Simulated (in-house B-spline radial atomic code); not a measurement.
# Bi⁵⁸⁺: excited configurations in jj coupling

Wanted: excitation energies of Bi⁵⁸⁺ as differences of total energies (ΔSCF).

The numbers are computed with in-house B-spline radial atomic code version 1 (Dirac-Hartree-Fock, average of configuration, Fermi nucleus, basis-set limit), except any that are marked as measured or tabulated.

## Step 1: The system

| Item | Value |
| --- | --- |
| element | bismuth (Z = 83) |
| charge | +58 |
| electrons | 25 |
| configuration | 1s2 2s2 2p6 3s2 3p6 3d-4 3d+3 |
| Hamiltonian | Dirac-Coulomb |
| nucleus | Fermi, rms radius 5.521 fm |

In configurations, a minus sign after the shell means j = l − 1/2 and a plus sign j = l + 1/2; the count of electrons follows.

Settings, as recorded:

```ini
Z = 83
electrons = 25.0
configuration = 1s2 2s2 2p6 3s2 3p6 3d-4 3d+3
hamiltonian = dirac
method = hf
spin_polarised = False
nucleus = fermi
rms_radius = 5.5211
mass_number = 209
atomic_mass = 208.980398599
speed_of_light = 137.035999084
```

The reference is known from an earlier run: -18515.405336 hartree in all. Up to eight levels, counted from the top:

```
orbital  occupation  energy (eV)  <r> (bohr)
  2s1/2           2     -20218.4     0.06547
  2p1/2           2     -19571.8     0.05373
  2p3/2           4     -17216.4     0.06257
  3s1/2           2     -7440.68      0.1653
  3p1/2           2     -7171.97      0.1556
  3p3/2           4     -6580.97      0.1701
  3d3/2           4     -6184.18      0.1465
  3d5/2           3     -6056.22      0.1510
```

## Step 2: Run with 1s2 2s2 2p6 3s2 3p-2 3p+3 3d-4 3d+3 7d+1

Settings: those of step 1 with these lines changed.

```diff
@@ -2,3 +2,3 @@
 electrons = 25.0
-configuration = 1s2 2s2 2p6 3s2 3p6 3d-4 3d+3
+configuration = 1s2 2s2 2p6 3s2 3p-2 3p+3 3d-4 3d+3 7d+1
 hamiltonian = dirac
```

Main fields of the result record, rounded:

```text
{
  "status": "converged",
  "scf [iteration, energy, orbital gradient]": [
    [1, -18232.0694403, 12.1],
    [2, -18310.2923355, 0.86],
    [3, -18310.8250669, 0.387],
    [4, -18310.935246, 0.174],
    [5, -18310.9636595, 0.0179],
    [6, -18310.9639025, 7.16e-05],
    [7, -18310.9639025, 9.01e-07],
    [8, -18310.9639025, 3.31e-08]
  ],
  "energy [hartree]": {"total": -18310.9639025, "kinetic": 21818.8903934, "nuclear": -42486.0822717, "coulomb": 2592.46936937, "exact_exchange": -236.241393579},
  "breit [hartree]": {"gaunt": 25.97175, "retardation": -2.581565, "frequency_dependence": -0.5496512},
  "qed [hartree]": {"self_energy": 21.78088, "uehling": -4.721135, "wichmann_kroll": 0.2208897},
  "recoil [hartree]": 0.03132476,
  "total_with_corrections [hartree]": -18270.8114039,
  "orbitals [hartree, bohr; first row names the columns]": [
    ["name", "occ", "eps", "<r>"],
    ["1s1/2", 2.0, -3494.8582, 0.01579],
    ["2s1/2", 2.0, -748.21497, 0.06543],
    ["2p1/2", 2.0, -724.71069, 0.053687],
    ["2p3/2", 4.0, -637.8411, 0.062568],
    ["3s1/2", 2.0, -276.90251, 0.16479],
    ["3p1/2", 2.0, -267.48085, 0.15503],
    ["3p3/2", 3.0, -245.65612, 0.16931],
    ["3d3/2", 4.0, -231.3578, 0.14581],
    ["3d5/2", 3.0, -226.4384, 0.15015],
    ["7d5/2", 1.0, -37.322196, 1.1347]
  ],
  "sum_r [bohr^k]": {"-1": 511.9448, "1": 3.836071, "2": 1.879935},
  "energy_minus_base [hartree]": 204.441434,
  "energy_minus_base_with_corrections [hartree]": 204.110345
}
```

Wall time 0.39 s (1 thread, shared host).

energy_minus_base is the energy less that of the reference run.

## Step 3: Configuration 1s2 2s2 2p6 3s2 3p6 3d-2 3d+4 7d+1

Settings: those of step 2 with these lines changed.

```diff
@@ -2,3 +2,3 @@
 electrons = 25.0
-configuration = 1s2 2s2 2p6 3s2 3p-2 3p+3 3d-4 3d+3 7d+1
+configuration = 1s2 2s2 2p6 3s2 3p6 3d-2 3d+4 7d+1
 hamiltonian = dirac
```

Main fields:

```text
{
  "status": "converged",
  "scf [iteration, energy, orbital gradient]": [
    [1, -18245.951088, 10.9],
    [2, -18320.4307126, 0.651],
    [3, -18320.9107791, 0.295],
    [4, -18321.0106426, 0.134],
    [5, -18321.036598, 0.0126],
    [6, -18321.0368071, 4.9e-05],
    [7, -18321.0368071, 9.96e-07],
    [8, -18321.0368071, 2.71e-08]
  ],
  "energy [hartree]": {"total": -18321.0368071, "kinetic": 21821.5737668, "nuclear": -42484.5652142, "coulomb": 2577.49370898, "exact_exchange": -235.539068593},
  "breit [hartree]": {"gaunt": 25.96943, "retardation": -2.611139, "frequency_dependence": -0.5825239},
  "qed [hartree]": {"self_energy": 21.84508, "uehling": -4.72166, "wichmann_kroll": 0.2209363},
  "recoil [hartree]": 0.03149941,
  "total_with_corrections [hartree]": -18280.8851872,
  "orbitals [hartree, bohr; first row names the columns]": [
    ["name", "occ", "eps", "<r>"],
    ["1s1/2", 2.0, -3495.1317, 0.015791],
    ["2s1/2", 2.0, -749.07879, 0.065425],
    ["2p1/2", 2.0, -725.05222, 0.05365],
    ["2p3/2", 4.0, -639.00046, 0.062523],
    ["3s1/2", 2.0, -277.637, 0.16462],
    ["3p1/2", 2.0, -267.25088, 0.15501],
    ["3p3/2", 4.0, -246.18865, 0.16912],
    ["3d3/2", 2.0, -231.83828, 0.14556],
    ["3d5/2", 4.0, -227.24936, 0.14989],
    ["7d5/2", 1.0, -37.350624, 1.1339]
  ],
  "sum_r [bohr^k]": {"-1": 511.9265, "1": 3.860129, "2": 1.886538},
  "energy_minus_base [hartree]": 194.368529,
  "energy_minus_base_with_corrections [hartree]": 194.036562
}
```

It took 0.39 s on 1 thread, shared host.

## Step 4: Configuration 1s2 2s2 2p6 3s2 3p6 3d-1 3d+5 5s1

Settings: those of step 3 with these lines changed.

```diff
@@ -2,3 +2,3 @@
 electrons = 25.0
-configuration = 1s2 2s2 2p6 3s2 3p6 3d-2 3d+4 7d+1
+configuration = 1s2 2s2 2p6 3s2 3p6 3d-1 3d+5 5s1
 hamiltonian = dirac
```

Main fields:

```text
{
  "status": "converged",
  "scf [iteration, energy, orbital gradient]": [
    [1, -18289.0428293, 11.1],
    [2, -18362.7925164, 0.69],
    [3, -18363.2807135, 0.314],
    [4, -18363.381969, 0.143],
    [5, -18363.4081797, 0.0131],
    [6, -18363.4083974, 3.23e-05],
    [7, -18363.4083974, 1.25e-06],
    [8, -18363.4083974, 2.97e-08]
  ],
  "energy [hartree]": {"total": -18363.4083974, "kinetic": 21866.977344, "nuclear": -42596.5609074, "coulomb": 2604.9340101, "exact_exchange": -238.758844061},
  "breit [hartree]": {"gaunt": 25.96331, "retardation": -2.616235, "frequency_dependence": -0.5846222},
  "qed [hartree]": {"self_energy": 21.91198, "uehling": -4.733559, "wichmann_kroll": 0.2214693},
  "recoil [hartree]": 0.03163726,
  "total_with_corrections [hartree]": -18323.2144183,
  "orbitals [hartree, bohr; first row names the columns]": [
    ["name", "occ", "eps", "<r>"],
    ["1s1/2", 2.0, -3494.0438, 0.015791],
    ["2s1/2", 2.0, -748.09862, 0.065421],
    ["2p1/2", 2.0, -723.81006, 0.053627],
    ["2p3/2", 4.0, -638.14044, 0.062537],
    ["3s1/2", 2.0, -276.66067, 0.16461],
    ["3p1/2", 2.0, -265.85702, 0.1551],
    ["3p3/2", 4.0, -245.35058, 0.1691],
    ["3d3/2", 1.0, -230.75431, 0.14559],
    ["3d5/2", 5.0, -226.27678, 0.1499],
    ["5s1/2", 1.0, -84.190658, 0.52627]
  ],
  "sum_r [bohr^k]": {"-1": 513.276, "1": 3.256986, "2": 0.752695},
  "energy_minus_base [hartree]": 151.996939,
  "energy_minus_base_with_corrections [hartree]": 151.707331
}
```

Run time: 0.35 s. Hardware: 1 thread, shared host.

## Step 5: 1s2 2s2 2p6 3s2 3p-2 3p+3 3d-4 3d+3 6g-1

Settings: those of step 4 with these lines changed.

```diff
@@ -2,3 +2,3 @@
 electrons = 25.0
-configuration = 1s2 2s2 2p6 3s2 3p6 3d-1 3d+5 5s1
+configuration = 1s2 2s2 2p6 3s2 3p-2 3p+3 3d-4 3d+3 6g-1
 hamiltonian = dirac
```

Main fields:

```text
{
  "status": "converged",
  "scf [iteration, energy, orbital gradient]": [
    [1, -18243.3968838, 12.1],
    [2, -18321.6405901, 0.862],
    [3, -18322.2139521, 0.387],
    [4, -18322.3317225, 0.173],
    [5, -18322.3618017, 0.0184],
    [6, -18322.3620783, 8.07e-05],
    [7, -18322.3620783, 1.17e-06],
    [8, -18322.3620783, 3.47e-08]
  ],
  "energy [hartree]": {"total": -18322.3620783, "kinetic": 21830.2590258, "nuclear": -42519.8867444, "coulomb": 2603.45135282, "exact_exchange": -236.185712505},
  "breit [hartree]": {"gaunt": 25.96332, "retardation": -2.579079, "frequency_dependence": -0.5495347},
  "qed [hartree]": {"self_energy": 21.78047, "uehling": -4.721213, "wichmann_kroll": 0.2208933},
  "recoil [hartree]": 0.03138205,
  "total_with_corrections [hartree]": -18282.2158385,
  "orbitals [hartree, bohr; first row names the columns]": [
    ["name", "occ", "eps", "<r>"],
    ["1s1/2", 2.0, -3494.453, 0.01579],
    ["2s1/2", 2.0, -747.785, 0.065428],
    ["2p1/2", 2.0, -724.29286, 0.053685],
    ["2p3/2", 4.0, -637.40949, 0.062565],
    ["3s1/2", 2.0, -276.41037, 0.16478],
    ["3p1/2", 2.0, -266.99669, 0.15502],
    ["3p3/2", 3.0, -245.16177, 0.1693],
    ["3d3/2", 4.0, -230.88189, 0.14579],
    ["3d5/2", 3.0, -225.94986, 0.15014],
    ["6g7/2", 1.0, -48.720236, 0.73646]
  ],
  "sum_r [bohr^k]": {"-1": 512.352, "1": 3.437617, "2": 1.043571},
  "energy_minus_base [hartree]": 193.043258,
  "energy_minus_base_with_corrections [hartree]": 192.705911
}
```

It took 0.42 s on 1 thread, shared host.

## Step 6: 1s2 2s2 2p6 3s2 3p-1 3p+4 3d-2 3d+5 7p-1

Settings: those of step 5 with these lines changed.

```diff
@@ -2,3 +2,3 @@
 electrons = 25.0
-configuration = 1s2 2s2 2p6 3s2 3p-2 3p+3 3d-4 3d+3 6g-1
+configuration = 1s2 2s2 2p6 3s2 3p-1 3p+4 3d-2 3d+5 7p-1
 hamiltonian = dirac
```

Main fields:

```text
{
  "status": "converged",
  "scf [iteration, energy, orbital gradient]": [
    [1, -18205.2671738, 11.0],
    [2, -18282.7164649, 1.74],
    [3, -18283.2743049, 0.716],
    [4, -18283.3890394, 0.291],
    [5, -18283.4183921, 0.0583],
    [6, -18283.4186523, 0.00362],
    [7, -18283.418653, 0.00108],
    [8, -18283.418653, 0.000107],
    [9, -18283.418653, 1.86e-05],
    [10, -18283.418653, 1.02e-06],
    [11, -18283.418653, 5.6e-07]
  ],
  "energy [hartree]": {"total": -18283.418653, "kinetic": 21721.7078152, "nuclear": -42347.2395464, "coulomb": 2575.53817736, "exact_exchange": -233.425099101},
  "breit [hartree]": {"gaunt": 25.60549, "retardation": -2.582943, "frequency_dependence": -0.5908463},
  "qed [hartree]": {"self_energy": 21.81507, "uehling": -4.713346, "wichmann_kroll": 0.2204695},
  "recoil [hartree]": 0.03152682,
  "total_with_corrections [hartree]": -18243.6332304,
  "orbitals [hartree, bohr; first row names the columns]": [
    ["name", "occ", "eps", "<r>"],
    ["1s1/2", 2.0, -3496.261, 0.015789],
    ["2s1/2", 2.0, -749.06146, 0.065404],
    ["2p1/2", 2.0, -724.81272, 0.053682],
    ["2p3/2", 4.0, -639.13857, 0.062513],
    ["3s1/2", 2.0, -277.22382, 0.16469],
    ["3p1/2", 1.0, -266.89933, 0.15604],
    ["3p3/2", 4.0, -246.20431, 0.16912],
    ["3d3/2", 2.0, -231.25838, 0.14561],
    ["3d5/2", 5.0, -227.09324, 0.14996],
    ["7p1/2", 1.0, -40.333687, 1.0921]
  ],
  "sum_r [bohr^k]": {"-1": 510.2719, "1": 3.814822, "2": 1.77644},
  "energy_minus_base [hartree]": 231.986683,
  "energy_minus_base_with_corrections [hartree]": 231.288519
}
```

Wall time 0.53 s (1 thread, shared host).

## Step 7: Configuration 1s2 2s2 2p6 3s2 3p6 3d-2 3d+5

Settings: those of step 6 with these lines changed.

```diff
@@ -2,3 +2,3 @@
 electrons = 25.0
-configuration = 1s2 2s2 2p6 3s2 3p-1 3p+4 3d-2 3d+5 7p-1
+configuration = 1s2 2s2 2p6 3s2 3p6 3d-2 3d+5
 hamiltonian = dirac
```

Main fields:

```text
{
  "status": "converged",
  "scf [iteration, energy, orbital gradient]": [
    [1, -18430.8261897, 10.9],
    [2, -18505.6283673, 0.693],
    [3, -18506.2204702, 0.311],
    [4, -18506.3411496, 0.141],
    [5, -18506.3716455, 0.0145],
    [6, -18506.371947, 5.02e-05],
    [7, -18506.371947, 1.06e-06],
    [8, -18506.371947, 1.94e-08]
  ],
  "energy [hartree]": {"total": -18506.371947, "kinetic": 22004.8901573, "nuclear": -42969.6884571, "coulomb": 2702.68329955, "exact_exchange": -244.256946847},
  "breit [hartree]": {"gaunt": 26.17391, "retardation": -2.644545, "frequency_dependence": -0.5835453},
  "qed [hartree]": {"self_energy": 21.84068, "uehling": -4.719561, "wichmann_kroll": 0.2208383},
  "recoil [hartree]": 0.03153496,
  "total_with_corrections [hartree]": -18466.0526408,
  "orbitals [hartree, bohr; first row names the columns]": [
    ["name", "occ", "eps", "<r>"],
    ["1s1/2", 2.0, -3489.2195, 0.015791],
    ["2s1/2", 2.0, -743.40167, 0.065464],
    ["2p1/2", 2.0, -719.21141, 0.053675],
    ["2p3/2", 4.0, -633.38159, 0.062583],
    ["3s1/2", 2.0, -273.56694, 0.16525],
    ["3p1/2", 2.0, -262.93479, 0.15572],
    ["3p3/2", 4.0, -242.29924, 0.16992],
    ["3d3/2", 2.0, -227.27893, 0.14648],
    ["3d5/2", 5.0, -222.79916, 0.15085]
  ],
  "sum_r [bohr^k]": {"-1": 517.7713, "1": 2.88902, "2": 0.4716116},
  "energy_minus_base [hartree]": 9.03338912,
  "energy_minus_base_with_corrections [hartree]": 8.86910824
}
```

It took 0.3 s on 1 thread, shared host.

## Step 8: Run with 1s2 2s2 2p6 3s2 3p6 3d-1 3d+6

Settings: those of step 7 with these lines changed.

```diff
@@ -2,3 +2,3 @@
 electrons = 25.0
-configuration = 1s2 2s2 2p6 3s2 3p6 3d-2 3d+5
+configuration = 1s2 2s2 2p6 3s2 3p6 3d-1 3d+6
 hamiltonian = dirac
```

Main fields:

```text
{
  "status": "converged",
  "scf [iteration, energy, orbital gradient]": [
    [1, -18426.735659, 10.9],
    [2, -18501.3293691, 0.772],
    [3, -18501.8797032, 0.348],
    [4, -18501.9926071, 0.157],
    [5, -18502.0214057, 0.0149],
    [6, -18502.0216721, 3.67e-05],
    [7, -18502.0216721, 1.58e-06],
    [8, -18502.0216721, 2.71e-08]
  ],
  "energy [hartree]": {"total": -18502.0216721, "kinetic": 21991.3426679, "nuclear": -42948.5893402, "coulomb": 2703.54973916, "exact_exchange": -248.324738967},
  "breit [hartree]": {"gaunt": 26.13028, "retardation": -2.643967, "frequency_dependence": -0.5866253},
  "qed [hartree]": {"self_energy": 21.85237, "uehling": -4.71973, "wichmann_kroll": 0.2208458},
  "recoil [hartree]": 0.03154373,
  "total_with_corrections [hartree]": -18461.7369555,
  "orbitals [hartree, bohr; first row names the columns]": [
    ["name", "occ", "eps", "<r>"],
    ["1s1/2", 2.0, -3489.4776, 0.015791],
    ["2s1/2", 2.0, -743.59346, 0.065458],
    ["2p1/2", 2.0, -719.18921, 0.053647],
    ["2p3/2", 4.0, -633.72469, 0.062591],
    ["3s1/2", 2.0, -273.62933, 0.16523],
    ["3p1/2", 2.0, -262.61819, 0.15576],
    ["3p3/2", 4.0, -242.52462, 0.16984],
    ["3d3/2", 1.0, -227.2848, 0.14645],
    ["3d5/2", 6.0, -222.91652, 0.15079]
  ],
  "sum_r [bohr^k]": {"-1": 517.5171, "1": 2.892687, "2": 0.4727488},
  "energy_minus_base [hartree]": 13.383664,
  "energy_minus_base_with_corrections [hartree]": 13.1847936
}
```

Wall time 0.28 s (1 thread, shared host).

## Step 9: Energies above the reference

| net move | configuration | energy above the reference (eV) | with Breit, QED, recoil (eV) | largest <r> (bohr) |
| --- | --- | --- | --- | --- |
| 2×3d3/2 → 2×3d5/2 | 1s2 2s2 2p6 3s2 3p6 3d-2 3d+5 | 245.81 | 241.34 | 0.170 |
| 3×3d3/2 → 3×3d5/2 | 1s2 2s2 2p6 3s2 3p6 3d-1 3d+6 | 364.19 | 358.78 | 0.170 |
| 3×3d3/2 → 2×3d5/2, 5s | 1s2 2s2 2p6 3s2 3p6 3d-1 3d+5 5s1 | 4136.05 | 4128.17 | 0.526 |
| 3p3/2 → 6g7/2 | 1s2 2s2 2p6 3s2 3p-2 3p+3 3d-4 3d+3 6g-1 | 5252.97 | 5243.79 | 0.736 |
| 2×3d3/2 → 3d5/2, 7d5/2 | 1s2 2s2 2p6 3s2 3p6 3d-2 3d+4 7d+1 | 5289.04 | 5280.00 | 1.13 |
| 3p3/2 → 7d5/2 | 1s2 2s2 2p6 3s2 3p-2 3p+3 3d-4 3d+3 7d+1 | 5563.13 | 5554.13 | 1.13 |
| 2×3d3/2, 3p1/2 → 2×3d5/2, 7p1/2 | 1s2 2s2 2p6 3s2 3p-1 3p+4 3d-2 3d+5 7p-1 | 6312.68 | 6293.68 | 1.09 |

What this shows: At the bottom stands 2×3d3/2 → 2×3d5/2 (245.81 eV), at the top 2×3d3/2, 3p1/2 → 2×3d5/2, 7p1/2 (6312.68 eV). Koopmans' estimate of the ionisation threshold is 6056.22 eV; 1 configuration exceeds it by over 2 % and could autoionise. Two partly filled shells share a symmetry and can mix in the average, which may lower the energy, for: 2×3d3/2 → 3d5/2, 7d5/2; 3p3/2 → 7d5/2; 2×3d3/2, 3p1/2 → 2×3d5/2, 7p1/2. These are averages over configurations, without correlation, not spectroscopic levels.
